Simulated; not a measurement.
# Zr2As: one candidate structure, part 2 of 3

Aim: relax Zr2As from this start, ThCu2 type (P6/mmm, No. 191), and see where it ends.

DFT PBE, scalar-relativistic, plane waves, PAW.

**3. A loose first relaxation**

input.yaml reads:

```yaml
crystal:
  lattice:
    - [4.2293326742, 0.0, 0.0]
    - [-2.1146663371, 3.6627095369, 0.0]
    - [0.0, 0.0, 3.3389471837]
  atoms:
    - { symbol: Zr, position: [0.3333333333, 0.6666666667, 0.5] }
    - { symbol: Zr, position: [0.6666666667, 0.3333333333, 0.5] }
    - { symbol: As, position: [0.0, 0.0, 0.0] }
basis:
  ecutwfc: 420
kpoints:
  mp_grid: { grid: [6, 6, 6] }
hamiltonian:
  xc: pbe
scf:
  occupations: { method: gaussian, width: 0.1 }
  lower_state_search: "off"
output:
  forces: true
  stress: true
  eigenvalues: true
relax:
  adjacent_minimum: "off"
  f_tol: 0.04
  max_steps: 70
  cell: { stress_tol: 0.4 }
```

Run with:

```bash
$ dft run input.yaml --threads 1 --pin off --max-ram 2560MiB --backend cpu --events-out ev --progress --plain --runs-dir out
```

What it wrote:

```text
Warning: RAYON_NUM_THREADS=1 ignored (pool sized by the plan → 1); use --threads N
Engine: dft, aarch64-unknown-linux-gnu
Pseudopotentials: kind: paw
Pseudopotential: Zr, paw, valence charge 12, recommended cutoff 420 eV (normal), Zr.paw
Pseudopotential: As, paw, valence charge 15, recommended cutoff 420 eV (normal), As.paw
Functional definition: PBE
  parameter kappa = 0.804
  parameter beta = 0.06672455060314922
  exchange = pbe_x(kappa = kappa, mu = beta*pi^2/3)
  correlation = pbe_c(beta = beta)
Crystal: 3 atoms, lattice volume = 51.723 Å³
Basis set: ecut = 420 eV, 1001 PW (Γ), exchange–correlation on 60×60×48 points (8 copies of the dense FFT grid, shifted against one another)
Bands: 24, of which v1, the nominal top of the filled ones, is band 20 counted from 1 (19 counted from 0)
Symmetry: 24 space group operations
Space group: P6/mmm (ITA 191), of the structure as read, at distance tolerance 3.7e-5 Å
k-points: 28 of 216
Non-local potential: Zr, projectors of the file, l = 0: 3, l = 1: 2, l = 2: 2, l = 3: 2
Non-local potential: As, projectors of the file, l = 0: 2, l = 1: 2, l = 2: 3, l = 3: 1
PAW form: soft (Blöchl's): semilocal exchange-correlation on the pseudo side does not see the compensation charge
PAW one-centre angular grid: Zr, 590 points (default); XC on 64 Gauss nodes
PAW one-centre angular grid: As, 590 points (default); XC on 64 Gauss nodes
Initial density: superposition of atomic densities (neutral atoms: chi_scale 0, normalization atom), corrected by the library's trained network
Initial wavefunctions: pseudopotential atomic-orbital guess
Functional: x = pbe(κ = 0.804, μ = 0.2195149727645171), c = pbe(β = 0.06672455060314922)
SCF iter   1: F=—  HF=-13221.809304 eV  |F-HF|=—  |Δ(HF+E_count)|=         —  Δρ=1.03e-2  dr2=6.82e-2  ethr=1.77e-3  ⟨swp⟩=4.9  Hψ=2669  notcnv=0
preconditioner: auto → Kerker (q_TF=auto, 2.603 Å⁻¹)  [metal: Δε(μ)=0.025 eV  Ē_g=6.063 eV  σ=0.100 eV  W_gap=0.14  n_scr=20 (ndim 8)  ℏωp=18.6 eV  f_vac=0.000  D(μ)=4.06/eV (n_scr^D=46)]
SCF iter   2: F=—  HF=-13221.802997 eV  |F-HF|=—  |Δ(HF+E_count)|=   6.31e-3  Δρ=5.40e-3  dr2=1.50e-2  ethr=1.75e-4  ⟨swp⟩=1.0  Hψ=896  notcnv=0
SCF iter   3: F=—  HF=-13221.802712 eV  |F-HF|=—  |Δ(HF+E_count)|=   2.85e-4  Δρ=1.34e-3  dr2=7.23e-4  ethr=3.86e-5  ⟨swp⟩=2.4  Hψ=1022  notcnv=0
SCF iter   4: F=—  HF=-13221.802658 eV  |F-HF|=—  |Δ(HF+E_count)|=   5.39e-5  Δρ=5.63e-4  dr2=1.29e-4  ethr=1.85e-6  ⟨swp⟩=2.0  Hψ=1140  notcnv=0
SCF iter   5: F=—  HF=-13221.802674 eV  |F-HF|=—  |Δ(HF+E_count)|=   1.57e-5  Δρ=1.22e-4  dr2=6.16e-6  ethr=3.32e-7  ⟨swp⟩=2.9  Hψ=1289  notcnv=0
SCF iter   6: F=—  HF=-13221.802663 eV  |F-HF|=—  |Δ(HF+E_count)|=   1.14e-5  Δρ=1.75e-5  dr2=9.23e-8  ethr=2.56e-10  ⟨swp⟩=3.3  Hψ=3043  notcnv=0
SCF iter   7: F=-13221.802663 eV  HF=-13221.802663 eV  |F-HF|=3.17e-10  |Δ(HF+E_count)|=   4.64e-8  Δρ=3.20e-6  dr2=5.13e-9  ethr=2.37e-10  ⟨swp⟩=1.7  Hψ=2060  notcnv=0
SCF 1 converged in 7 iterations: F = -13221.802663 eV  dr2 = 5.13e-9
relax step   1: F+E_penalty+E_count = -13221.80266279 eV  Δ(F+E_penalty+E_count) = +0.000e0 eV  max|allowed force component| = 1.665e-16 eV/Å  Δτ_max = 0.0000 Å  P = +25.692 GPa  Ω = 51.723 Å³  (7 SCF iters, dr2 threshold 1.00e-7 eV, accepted)
Crystal: 3 atoms, lattice volume = 56.895 Å³
Basis set: ecut = 420 eV, 1121 PW (Γ), exchange–correlation on 60×60×48 points (8 copies of the dense FFT grid, shifted against one another)
Initial density: handed on by an earlier stage of this run
Initial wavefunctions: those handed on with the density
iter 1 solved again at ethr=6.74e-4 eV; its pass at ethr=3.10e-3 eV (dr2=2.63e-1 eV) is discarded
SCF iter   1: F=—  HF=-13222.732530 eV  |F-HF|=—  |Δ(HF+E_count)|=         —  Δρ=1.44e-2  dr2=2.66e-1  ethr=6.74e-4  ⟨swp⟩=1.0  Hψ=3811  notcnv=0
preconditioner: auto → Kerker (q_TF=auto, 2.562 Å⁻¹)  [metal: Δε(μ)=0.038 eV  Ē_g=5.642 eV  σ=0.100 eV  W_gap=0.21  n_scr=20 (ndim 8)  ℏωp=17.7 eV  f_vac=0.000  D(μ)=4.94/eV (n_scr^D=58)]
SCF iter   2: F=—  HF=-13222.682552 eV  |F-HF|=—  |Δ(HF+E_count)|=   5.00e-2  Δρ=6.65e-3  dr2=4.70e-2  ethr=6.74e-4  ⟨swp⟩=2.1  Hψ=866  notcnv=0
SCF iter   3: F=—  HF=-13222.670610 eV  |F-HF|=—  |Δ(HF+E_count)|=   1.19e-2  Δρ=2.22e-3  dr2=3.71e-3  ethr=1.21e-4  ⟨swp⟩=2.0  Hψ=1084  notcnv=0
SCF iter   4: F=—  HF=-13222.668796 eV  |F-HF|=—  |Δ(HF+E_count)|=   1.81e-3  Δρ=1.10e-3  dr2=6.98e-4  ethr=9.52e-6  ⟨swp⟩=2.0  Hψ=1149  notcnv=0
SCF iter   5: F=—  HF=-13222.668662 eV  |F-HF|=—  |Δ(HF+E_count)|=   1.35e-4  Δρ=1.83e-4  dr2=2.48e-5  ethr=1.79e-6  ⟨swp⟩=2.0  Hψ=1124  notcnv=0
SCF iter   6: F=—  HF=-13222.668641 eV  |F-HF|=—  |Δ(HF+E_count)|=   2.05e-5  Δρ=3.59e-5  dr2=5.63e-7  ethr=6.35e-8  ⟨swp⟩=2.0  Hψ=1192  notcnv=0
SCF iter   7: F=-13222.668641 eV  HF=-13222.668641 eV  |F-HF|=2.99e-8  |Δ(HF+E_count)|=   4.27e-7  Δρ=9.29e-6  dr2=3.94e-8  ethr=7.69e-10  ⟨swp⟩=5.5  Hψ=3020  notcnv=0
SCF 2 converged in 7 iterations: F = -13222.668641 eV  dr2 = 3.94e-8
relax step   2: F+E_penalty+E_count = -13222.66864058 eV  Δ(F+E_penalty+E_count) = -8.660e-1 eV  max|allowed force component| = 1.234e-16 eV/Å  Δτ_max = 0.0000 Å  P = +9.751 GPa  Ω = 56.895 Å³  energy of the carried Pulay correction = -1.426e-3 eV  (7 SCF iters, dr2 threshold 3.00e-7 eV, accepted)
Crystal: 3 atoms, lattice volume = 58.508 Å³
Basis set: ecut = 420 eV, 1169 PW (Γ), exchange–correlation on 60×60×48 points (8 copies of the dense FFT grid, shifted against one another)
iter 1 solved again at ethr=4.54e-4 eV; its pass at ethr=3.10e-3 eV (dr2=1.77e-1 eV) is discarded
SCF iter   1: F=—  HF=-13223.140996 eV  |F-HF|=—  |Δ(HF+E_count)|=         —  Δρ=1.35e-2  dr2=1.78e-1  ethr=4.54e-4  ⟨swp⟩=1.1  Hψ=4324  notcnv=0
preconditioner: auto → Kerker (q_TF=auto, 2.550 Å⁻¹)  [metal: Δε(μ)=0.063 eV  Ē_g=5.349 eV  σ=0.100 eV  W_gap=0.32  n_scr=20 (ndim 8)  ℏωp=17.5 eV  f_vac=0.000  D(μ)=4.26/eV (n_scr^D=44)]
SCF iter   2: F=—  HF=-13223.105993 eV  |F-HF|=—  |Δ(HF+E_count)|=   3.50e-2  Δρ=7.72e-3  dr2=6.17e-2  ethr=4.54e-4  ⟨swp⟩=1.2  Hψ=683  notcnv=0
SCF iter   3: F=—  HF=-13223.087326 eV  |F-HF|=—  |Δ(HF+E_count)|=   1.87e-2  Δρ=1.16e-3  dr2=1.33e-3  ethr=1.58e-4  ⟨swp⟩=2.1  Hψ=956  notcnv=0
SCF iter   4: F=—  HF=-13223.086959 eV  |F-HF|=—  |Δ(HF+E_count)|=   3.67e-4  Δρ=3.30e-4  dr2=6.32e-5  ethr=3.40e-6  ⟨swp⟩=2.1  Hψ=1125  notcnv=0
SCF iter   5: F=—  HF=-13223.086959 eV  |F-HF|=—  |Δ(HF+E_count)|=   4.87e-7  Δρ=6.16e-5  dr2=2.27e-6  ethr=1.62e-7  ⟨swp⟩=2.0  Hψ=1177  notcnv=0
SCF iter   6: F=—  HF=-13223.086956 eV  |F-HF|=—  |Δ(HF+E_count)|=   2.63e-6  Δρ=3.08e-5  dr2=4.55e-7  ethr=7.69e-10  ⟨swp⟩=7.4  Hψ=3647  notcnv=0
SCF iter   7: F=-13223.086956 eV  HF=-13223.086956 eV  |F-HF|=1.12e-9  |Δ(HF+E_count)|=   8.92e-8  Δρ=8.94e-6  dr2=3.95e-8  ethr=7.69e-10  ⟨swp⟩=4.0  Hψ=2405  notcnv=0
SCF 3 converged in 7 iterations: F = -13223.086956 eV  dr2 = 3.95e-8
relax step   3: F+E_penalty+E_count = -13223.08695622 eV  Δ(F+E_penalty+E_count) = -4.183e-1 eV  max|allowed force component| = 3.701e-17 eV/Å  Δτ_max = 0.0000 Å  P = +4.488 GPa  Ω = 58.508 Å³  energy of the carried Pulay correction = -1.979e-3 eV  (7 SCF iters, dr2 threshold 3.00e-7 eV, accepted)
Crystal: 3 atoms, lattice volume = 59.339 Å³
Basis set: ecut = 420 eV, 1133 PW (Γ), exchange–correlation on 60×60×48 points (8 copies of the dense FFT grid, shifted against one another)
iter 1 solved again at ethr=5.48e-4 eV; its pass at ethr=3.10e-3 eV (dr2=2.14e-1 eV) is discarded
SCF iter   1: F=—  HF=-13223.371818 eV  |F-HF|=—  |Δ(HF+E_count)|=         —  Δρ=1.47e-2  dr2=2.15e-1  ethr=5.48e-4  ⟨swp⟩=1.4  Hψ=4418  notcnv=0
preconditioner: auto → none  [metal: Δε(μ)=0.026 eV  Ē_g=5.320 eV  σ=0.100 eV  W_gap=0.14  n_scr=8 (ndim 8)  ℏωp=17.4 eV  f_vac=0.000  D(μ)=5.90/eV (n_scr^D=70)]
SCF iter   2: F=—  HF=-13223.313708 eV  |F-HF|=—  |Δ(HF+E_count)|=   5.81e-2  Δρ=3.95e-3  dr2=5.29e-3  ethr=5.48e-4  ⟨swp⟩=2.4  Hψ=1074  notcnv=0
SCF iter   3: F=—  HF=-13223.312656 eV  |F-HF|=—  |Δ(HF+E_count)|=   1.05e-3  Δρ=1.73e-3  dr2=6.14e-4  ethr=1.36e-5  ⟨swp⟩=2.2  Hψ=1253  notcnv=0
SCF iter   4: F=—  HF=-13223.312753 eV  |F-HF|=—  |Δ(HF+E_count)|=   9.67e-5  Δρ=3.00e-4  dr2=2.52e-5  ethr=1.57e-6  ⟨swp⟩=2.4  Hψ=1224  notcnv=0
SCF iter   5: F=—  HF=-13223.312754 eV  |F-HF|=—  |Δ(HF+E_count)|=   4.69e-7  Δρ=4.72e-5  dr2=9.99e-7  ethr=6.46e-8  ⟨swp⟩=2.0  Hψ=1124  notcnv=0
SCF iter   6: F=-13223.312754 eV  HF=-13223.312754 eV  |F-HF|=1.51e-8  |Δ(HF+E_count)|=   1.34e-7  Δρ=1.51e-5  dr2=6.87e-8  ethr=7.69e-10  ⟨swp⟩=7.0  Hψ=3536  notcnv=0
SCF 4 converged in 6 iterations: F = -13223.312754 eV  dr2 = 6.87e-8
relax step   4: F+E_penalty+E_count = -13223.31275367 eV  Δ(F+E_penalty+E_count) = -2.258e-1 eV  max|allowed force component| = 5.397e-17 eV/Å  Δτ_max = 0.0000 Å  P = +2.575 GPa  Ω = 59.339 Å³  energy of the carried Pulay correction = -2.326e-3 eV  (6 SCF iters, dr2 threshold 3.00e-7 eV, accepted)
Crystal: 3 atoms, lattice volume = 60.417 Å³
Basis set: ecut = 420 eV, 1191 PW (Γ), exchange–correlation on 60×60×48 points (8 copies of the dense FFT grid, shifted against one another)
iter 1 solved again at ethr=3.20e-4 eV; its pass at ethr=3.10e-3 eV (dr2=1.25e-1 eV) is discarded
SCF iter   1: F=—  HF=-13223.378220 eV  |F-HF|=—  |Δ(HF+E_count)|=         —  Δρ=1.13e-2  dr2=1.26e-1  ethr=3.20e-4  ⟨swp⟩=1.5  Hψ=4293  notcnv=0
preconditioner: auto → none  [metal: Δε(μ)=0.028 eV  Ē_g=5.298 eV  σ=0.100 eV  W_gap=0.16  n_scr=8 (ndim 8)  ℏωp=17.2 eV  f_vac=0.000  D(μ)=4.90/eV (n_scr^D=56)]
SCF iter   2: F=—  HF=-13223.341163 eV  |F-HF|=—  |Δ(HF+E_count)|=   3.71e-2  Δρ=2.50e-3  dr2=2.09e-3  ethr=3.20e-4  ⟨swp⟩=2.1  Hψ=976  notcnv=0
SCF iter   3: F=—  HF=-13223.340988 eV  |F-HF|=—  |Δ(HF+E_count)|=   1.75e-4  Δρ=1.14e-3  dr2=2.96e-4  ethr=5.36e-6  ⟨swp⟩=2.1  Hψ=1193  notcnv=0
SCF iter   4: F=—  HF=-13223.341035 eV  |F-HF|=—  |Δ(HF+E_count)|=   4.65e-5  Δρ=2.93e-4  dr2=3.99e-5  ethr=7.60e-7  ⟨swp⟩=2.4  Hψ=1214  notcnv=0
SCF iter   5: F=—  HF=-13223.341027 eV  |F-HF|=—  |Δ(HF+E_count)|=   7.14e-6  Δρ=6.04e-5  dr2=9.40e-7  ethr=1.02e-7  ⟨swp⟩=2.0  Hψ=1120  notcnv=0
SCF iter   6: F=-13223.341028 eV  HF=-13223.341028 eV  |F-HF|=2.71e-8  |Δ(HF+E_count)|=   4.71e-7  Δρ=9.53e-6  dr2=4.08e-8  ethr=7.69e-10  ⟨swp⟩=7.1  Hψ=3486  notcnv=0
SCF 5 converged in 6 iterations: F = -13223.341028 eV  dr2 = 4.08e-8
relax step   5: F+E_penalty+E_count = -13223.34102788 eV  Δ(F+E_penalty+E_count) = -2.827e-2 eV  max|allowed force component| = 8.327e-17 eV/Å  Δτ_max = 0.0000 Å  P = +1.309 GPa  Ω = 60.417 Å³  energy of the carried Pulay correction = -2.687e-3 eV  (6 SCF iters, dr2 threshold 3.00e-7 eV, accepted)
Crystal: 3 atoms, lattice volume = 61.293 Å³
iter 1 solved again at ethr=8.65e-5 eV; its pass at ethr=3.10e-3 eV (dr2=3.38e-2 eV) is discarded
SCF iter   1: F=—  HF=-13223.358239 eV  |F-HF|=—  |Δ(HF+E_count)|=         —  Δρ=4.60e-3  dr2=3.37e-2  ethr=8.65e-5  ⟨swp⟩=1.9  Hψ=4034  notcnv=0
preconditioner: auto → none  [metal: Δε(μ)=0.034 eV  Ē_g=5.303 eV  σ=0.100 eV  W_gap=0.19  n_scr=8 (ndim 8)  ℏωp=17.1 eV  f_vac=0.000  D(μ)=5.55/eV (n_scr^D=68)]
SCF iter   2: F=—  HF=-13223.350110 eV  |F-HF|=—  |Δ(HF+E_count)|=   8.13e-3  Δρ=1.05e-3  dr2=4.28e-4  ethr=8.63e-5  ⟨swp⟩=2.0  Hψ=836  notcnv=0
SCF iter   3: F=—  HF=-13223.349995 eV  |F-HF|=—  |Δ(HF+E_count)|=   1.15e-4  Δρ=4.30e-4  dr2=5.32e-5  ethr=1.10e-6  ⟨swp⟩=2.0  Hψ=1205  notcnv=0
SCF iter   4: F=—  HF=-13223.350000 eV  |F-HF|=—  |Δ(HF+E_count)|=   5.47e-6  Δρ=1.64e-4  dr2=8.43e-6  ethr=1.36e-7  ⟨swp⟩=2.1  Hψ=1140  notcnv=0
SCF iter   5: F=—  HF=-13223.350002 eV  |F-HF|=—  |Δ(HF+E_count)|=   1.73e-6  Δρ=3.50e-5  dr2=5.40e-7  ethr=2.16e-8  ⟨swp⟩=2.0  Hψ=1108  notcnv=0
SCF iter   6: F=-13223.350002 eV  HF=-13223.350002 eV  |F-HF|=8.67e-9  |Δ(HF+E_count)|=   9.50e-8  Δρ=6.04e-6  dr2=8.92e-9  ethr=7.69e-10  ⟨swp⟩=6.7  Hψ=3270  notcnv=0
SCF 6 converged in 6 iterations: F = -13223.350002 eV  dr2 = 8.92e-9
relax step   6: F+E_penalty+E_count = -13223.35000209 eV  Δ(F+E_penalty+E_count) = -8.974e-3 eV  max|allowed force component| = 1.850e-17 eV/Å  Δτ_max = 0.0000 Å  P = -0.272 GPa  Ω = 61.293 Å³  energy of the carried Pulay correction = -2.858e-3 eV  (6 SCF iters, dr2 threshold 3.00e-7 eV, accepted)
Basis set: ecut = 420 eV, 1191 PW (Γ), exchange–correlation on 72×72×40 points (8 copies of the dense FFT grid, shifted against one another)
Initial wavefunctions: pseudopotential atomic-orbital guess (no wavefunctions were taken with the density)
iter 1 solved again at ethr=5.39e-8 eV; its pass at ethr=3.10e-3 eV (dr2=2.10e-5 eV) is discarded
SCF iter   1: F=—  HF=-13223.365052 eV  |F-HF|=—  |Δ(HF+E_count)|=         —  Δρ=5.12e-4  dr2=2.13e-5  ethr=5.39e-8  ⟨swp⟩=3.1  Hψ=4459  notcnv=0
preconditioner: auto → none  [metal: Δε(μ)=0.030 eV  Ē_g=5.245 eV  σ=0.100 eV  W_gap=0.16  n_scr=8 (ndim 8)  ℏωp=17.1 eV  f_vac=0.000  D(μ)=5.53/eV (n_scr^D=68)]
SCF iter   2: F=—  HF=-13223.365076 eV  |F-HF|=—  |Δ(HF+E_count)|=   2.40e-5  Δρ=2.61e-4  dr2=7.02e-6  ethr=5.39e-8  ⟨swp⟩=2.0  Hψ=1143  notcnv=0
SCF iter   3: F=—  HF=-13223.365122 eV  |F-HF|=—  |Δ(HF+E_count)|=   4.53e-5  Δρ=1.01e-4  dr2=8.77e-7  ethr=1.80e-8  ⟨swp⟩=2.0  Hψ=791  notcnv=0
SCF iter   4: F=—  HF=-13223.365125 eV  |F-HF|=—  |Δ(HF+E_count)|=   3.51e-6  Δρ=1.14e-5  dr2=1.67e-8  ethr=2.25e-9  ⟨swp⟩=2.0  Hψ=1120  notcnv=0
iter 5 did not close the SCF: its close was put off for the readings that it lacked (scf_convergence_deferred on its scf_iter line)
SCF iter   5: F=-13223.365125 eV  HF=-13223.365125 eV  |F-HF|=6.13e-10  |Δ(HF+E_count)|=   4.09e-8  Δρ=1.56e-6  dr2=4.83e-10  ethr=4.28e-11  ⟨swp⟩=2.3  Hψ=1051  notcnv=0
SCF iter   6: F=-13223.365125 eV  HF=-13223.365125 eV  |F-HF|=2.55e-11  |Δ(HF+E_count)|=  6.95e-10  Δρ=3.56e-7  dr2=6.67e-11  ethr=1.24e-12  ⟨swp⟩=1.6  Hψ=2077  notcnv=0
SCF 7 converged in 6 iterations: F = -13223.365125 eV  dr2 = 6.67e-11
relax step   7: F+E_penalty+E_count = -13223.36512529 eV  Δ(F+E_penalty+E_count) = -1.512e-2 eV  max|allowed force component| = 7.401e-17 eV/Å  Δτ_max = 0.0000 Å  P = +0.086 GPa  Ω = 61.293 Å³  stress off target by 3.19e-1 GPa  SCF on the basis re-selected at this cell (its energy is not comparable with the rows above)  (6 SCF iters)
basis re-selected at this cell: Δ(F+E_penalty+E_count) = -1.512e-2 eV, ΔP = +0.357 GPa vs the last step (what re-selecting the basis moved, of the pressure what is left beyond the Pulay correction that the steps carried, after the strain that the cell walked since its last selection, with what the two solves' SCF thresholds leave and, on support functions, any second-order correction that the steps lacked; it is no measure of the basis error at this ecutwfc). The dense FFT grid was sized anew with the basis: this SCF ran on 36×36×20 points, the steps before it on 30×30×24, so part of this shift can come from that change (see relax.cell in the input reference). This SCF's stress stands 3.19e-1 GPa from its target on what of the cell is left free (relax.cell.stress_tol is 4.00e-1 GPa) and its largest allowed force component is 7.40e-17 eV/Å (relax.f_tol is 4.00e-2 eV/Å): within both
SCF converged after 6 iterations
Free energy (F): -13223.365125 eV
Harris-Foulkes:  -13223.365125 eV  (|F-HF|=2.55e-11)
Internal energy: -13223.337492 eV  (E = F + TS)
E sigma→0 (E₀):  -13223.351309 eV
Entropy (-TS):   -0.027633 eV (-9.211 meV/atom)
Fermi energy:    14.860502 eV
--- Per-component energies (eV) ---
  E_band       = -347.147906
  E_kinetic    = 773.319301
  E_local      = -2712.837901  (includes V_loc(G=0)·N_el)
  E_nonlocal   = -506.263630
  E_hartree    = 1246.116687
  E_xc         = -403.404284
  E_vxc        = -462.517053  (∫ρ·V_xc dr)
  E_paw        = -7744.954151  (= ΣΔE_a)
  E_vpaw       = 68.917972  (= ΣTr[D̂ρ^β])
  E_aug_tail   = 0.000057  (compensation charges beyond the density's cutoff)
  E_ewald      = -3875.313571
  E_smearing   = -0.027633  (= −TS)
  E_closure    = 0.000000  (closes the sum)
  Σ components = -13223.365125   (vs F -13223.365125, Δ=0.00e0)
--- Forces (eV/Å), atoms counted from 1 ---
  atom   1  Zr     0.00000000     0.00000000     0.00000000
  atom   2  Zr     0.00000000    -0.00000000     0.00000000
  atom   3  As     0.00000000     0.00000000     0.00000000
  max |Σ_I F_I| component: 1.39e-17 eV/Å
--- Stress (GPa, compression-positive) ---
        0.287916       0.000000       0.000000
        0.000000       0.287916       0.000000
        0.000000       0.000000      -0.318669
  P = ⅓ Tr σ = 0.0857 GPa (0.857 kbar)
--- Band table (eV; the first three rows and the last of 28) ---
  k-point 0: bands = ["-33.9535", "-33.6563", "-21.4494", "-21.4069", "-21.4069", "-21.3557", "-21.3557", "-12.4532", "-12.4532", "-11.4833", "-11.4659", "-11.4659", "-11.2535", "2.3375", "10.6500", "10.6500", "12.1915", "14.2521", "14.5179", "15.1876", "15.1876", "17.4216", "17.4216", "17.9820"]
  k-point 1: bands = ["-33.9236", "-33.6286", "-21.4398", "-21.4099", "-21.4099", "-21.3553", "-21.3553", "-12.4178", "-12.4178", "-11.7668", "-11.5030", "-11.4386", "-11.4386", "2.7765", "10.9666", "10.9666", "13.0313", "13.9014", "14.5696", "14.5696", "15.4698", "16.4563", "16.4563", "16.5607"]
  k-point 2: bands = ["-33.8632", "-33.5724", "-21.4205", "-21.4158", "-21.4158", "-21.3546", "-21.3546", "-12.3462", "-12.3462", "-12.3005", "-11.9776", "-11.3834", "-11.3834", "3.9582", "10.6683", "11.7950", "11.7950", "13.1696", "13.1696", "15.8624", "16.0207", "16.0207", "16.3692", "16.3692"]
  k-point 27: bands = ["-33.6902", "-33.6902", "-21.4187", "-21.4187", "-21.4108", "-21.3542", "-21.3542", "-12.4432", "-12.3784", "-12.3784", "-11.8376", "-11.8376", "-11.2077", "4.7378", "9.4844", "11.3152", "11.3152", "13.4546", "14.8229", "14.8229", "15.2545", "17.0106", "17.0106", "17.3979"]
--- Relaxed structure (6 steps of the walk, 6 accepted, 1 SCFs on fresh bases) ---
  F+E_penalty+E_count = -13223.36512529 eV   max|allowed force component| = 7.401e-17 eV/Å   (the final SCF, on the basis selected at the relaxed cell)
  cell:  # Å, volume = 61.2929 Å³
    - [4.888961664994674, 2.3319170514287586e-33, 0.0]
    - [-2.444480832497337, 4.2339650000136535, 0.0]
    - [0.0, 0.0, 2.961052662261668]
  atoms:
    - { symbol: Zr, position: [0.3333333333333333, 0.6666666666666666, 0.49999999999999994] }
    - { symbol: Zr, position: [0.6666666666666666, 0.3333333333333333, 0.49999999999999994] }
    - { symbol: As, position: [-2.4012488625790214e-34, 1.1173698297898838e-34, 0.0] }
```

Run time: 19 s. Hardware: 1 thread of Arm Neoverse V1, shared host; peak memory 0.36 GiB.

Relaxation path:

```csv
step,E - E(step 1) (eV/cell),largest force component (eV/Å),pressure (GPa),volume (Å³)
1,0.0000,0.0000,25.69,51.72
2,-0.8660,0.0000,9.75,56.90
3,-1.2843,0.0000,4.49,58.51
4,-1.5101,0.0000,2.58,59.34
5,-1.5384,0.0000,1.31,60.42
6,-1.5473,0.0000,-0.27,61.29
7,-1.5625,0.0000,0.09,61.29
```

Step 1 is the start. Step 7 repeats the geometry before it on a plane-wave basis chosen anew for that cell, so its energy need not be comparable with the rows above.

|  | before | after | change |
| --- | --- | --- | --- |
| a (Å) | 4.229 | 4.889 | +15.6 % |
| b (Å) | 4.229 | 4.889 | +15.6 % |
| c (Å) | 3.339 | 2.961 | -11.3 % |
| volume (Å³/atom) | 17.24 | 20.43 | +18.5 % |
| shortest distance (Å) | 2.442 | 2.823 | +15.6 % |
| space group (0.01 Å) | P6/mmm | P6/mmm | same |

Forces and stress were held to the start's 24 operations: a distortion of lower symmetry was not tested.

(Part 2 of 3 ends here.)
